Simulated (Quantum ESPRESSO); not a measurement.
A calculation with Quantum ESPRESSO 7.5 of HfTi2 (ASE script, structure from a CIF):

The input run.py:

```python
import numpy as np
from ase.calculators.espresso import Espresso, EspressoProfile
import spglib
from ase import Atoms
from ase.io import read

atoms = read('HfTi2.cif')
cell, pos, num = spglib.standardize_cell((atoms.cell[:], atoms.get_scaled_positions(), atoms.numbers), to_primitive=True, symprec=1e-4)
atoms = Atoms(numbers=num, cell=cell, scaled_positions=pos, pbc=True)

input_data = {
    'control': {'calculation': 'scf', 'prefix': 'pwscf', 'outdir': './tmp', 'tprnfor': True, 'tstress': True, 'disk_io': 'nowf'},
    'system': {'ecutwfc': 60.0, 'ecutrho': 440.0, 'nbnd': 26, 'occupations': 'smearing', 'smearing': 'fd', 'degauss': 0.00367493},
    'electrons': {'conv_thr': 6e-10, 'electron_maxstep': 120, 'mixing_beta': 0.5},
}
pseudopotentials = {'Ti': 'ti_pbe_v1.4.uspp.F.UPF', 'Hf': 'Hf-sp.oncvpsp.upf'}
profile = EspressoProfile(command='pw.x', pseudo_dir='pseudo')
dft = Espresso(profile=profile, input_data=input_data, pseudopotentials=pseudopotentials, kpts=(10, 10, 5), koffset=(0, 0, 0))
atoms.calc = dft

print(f'energy {atoms.get_potential_energy():.8f} eV')
print('forces (eV/A)')
print(np.round(atoms.get_forces(), 6))
print('stress (eV/A^3, Voigt)')
print(np.round(atoms.get_stress(), 8))
print(f'Fermi level {dft.get_fermi_level():.4f} eV')
```

HfTi2.cif

```cif
data_HfTi2
_cell_length_a 3.14546521
_cell_length_b 3.14546521
_cell_length_c 5.41149947
_cell_angle_alpha 90.00000000
_cell_angle_beta 90.00000000
_cell_angle_gamma 120.00000000
_space_group_name_H-M_alt 'P-3m1'
_space_group_name_Hall '-P 3 2"'
_space_group_IT_number 164
loop_
_space_group_symop_operation_xyz
'x,y,z'
'-x,-y,-z'
'-y,x-y,z'
'y,-x+y,-z'
'-x+y,-x,z'
'x-y,x,-z'
'y,x,-z'
'-y,-x,z'
'x-y,-y,-z'
'-x+y,y,z'
'-x,-x+y,-z'
'x,x-y,z'
loop_
_atom_site_label
_atom_site_type_symbol
_atom_site_symmetry_multiplicity
_atom_site_Wyckoff_symbol
_atom_site_fract_x
_atom_site_fract_y
_atom_site_fract_z
_atom_site_occupancy
Hf1 Hf 1 a 0.0000000000 0.0000000000 0.0000000000 1
Ti1 Ti 2 d 0.6666666667 0.3333333333 0.2628000100 1
```

Potentials or basis: SSSP 1.3 efficiency PBE.

The run is started by

```sh
$ OMP_NUM_THREADS=1 python run.py
```

The cell was built by a generator and needn't be a form met in nature.

**Question.** Write the same calculation in another form: native input, structure typed inline.

**Answer.** As run:

The input pw.in:

```
&CONTROL
  calculation = 'scf'
  prefix = 'pwscf'
  outdir = './tmp'
  pseudo_dir = './pseudo'
  tprnfor = .true.
  tstress = .true.
  disk_io = 'nowf'
/
&SYSTEM
  ibrav = 0
  nat = 3
  ntyp = 2
  ecutwfc = 60
  ecutrho = 440
  nbnd = 26
  occupations = 'smearing'
  smearing = 'fd'
  degauss = 0.00367493
/
&ELECTRONS
  conv_thr = 6d-10
  electron_maxstep = 120
  mixing_beta = 0.5
/
ATOMIC_SPECIES
Hf   178.4900 Hf-sp.oncvpsp.upf
Ti    47.8670 ti_pbe_v1.4.uspp.F.UPF
CELL_PARAMETERS angstrom
   3.1454652100    0.0000000000    0.0000000000
  -1.5727326000    2.7240527800    0.0000000000
   0.0000000000    0.0000000000    5.4114994700
ATOMIC_POSITIONS crystal
Hf     0.0000000000    0.0000000000    0.0000000000
Ti     0.6666666700    0.3333333300    0.2628000100
Ti     0.3333333300    0.6666666700    0.7371999900
K_POINTS automatic
10 10 5 0 0 0
```

Potentials or basis: SSSP 1.3 efficiency PBE.

Launch:

```console
$ OMP_NUM_THREADS=1 pw.x -in pw.in > pw.out
```

Both were run:

|  | ASE script, structure from a CIF | native input, structure typed inline |
| --- | --- | --- |
| Pressure | 56.5 GPa | 56.5 GPa |
| Largest force | 7.486 eV/Å | 7.486 eV/Å |
| Band gap on the k mesh | none (metal or under the smearing width) | none (metal or under the smearing width) |

Keys that steer only the numerical path or the files written may differ.

Caveat: the pressure on the cell as given is tens of GPa; forces of over 1 eV/Å show positions far from the minimum, so gaps and moduli don't describe the material at rest.

Run times: two timed runs behind this (PBE single point; inputs of 3 atoms) took 41 s of wall time each, on one thread of AMD EPYC 9R45 (Zen 5). The hosts were shared with other jobs, which can slow a run.
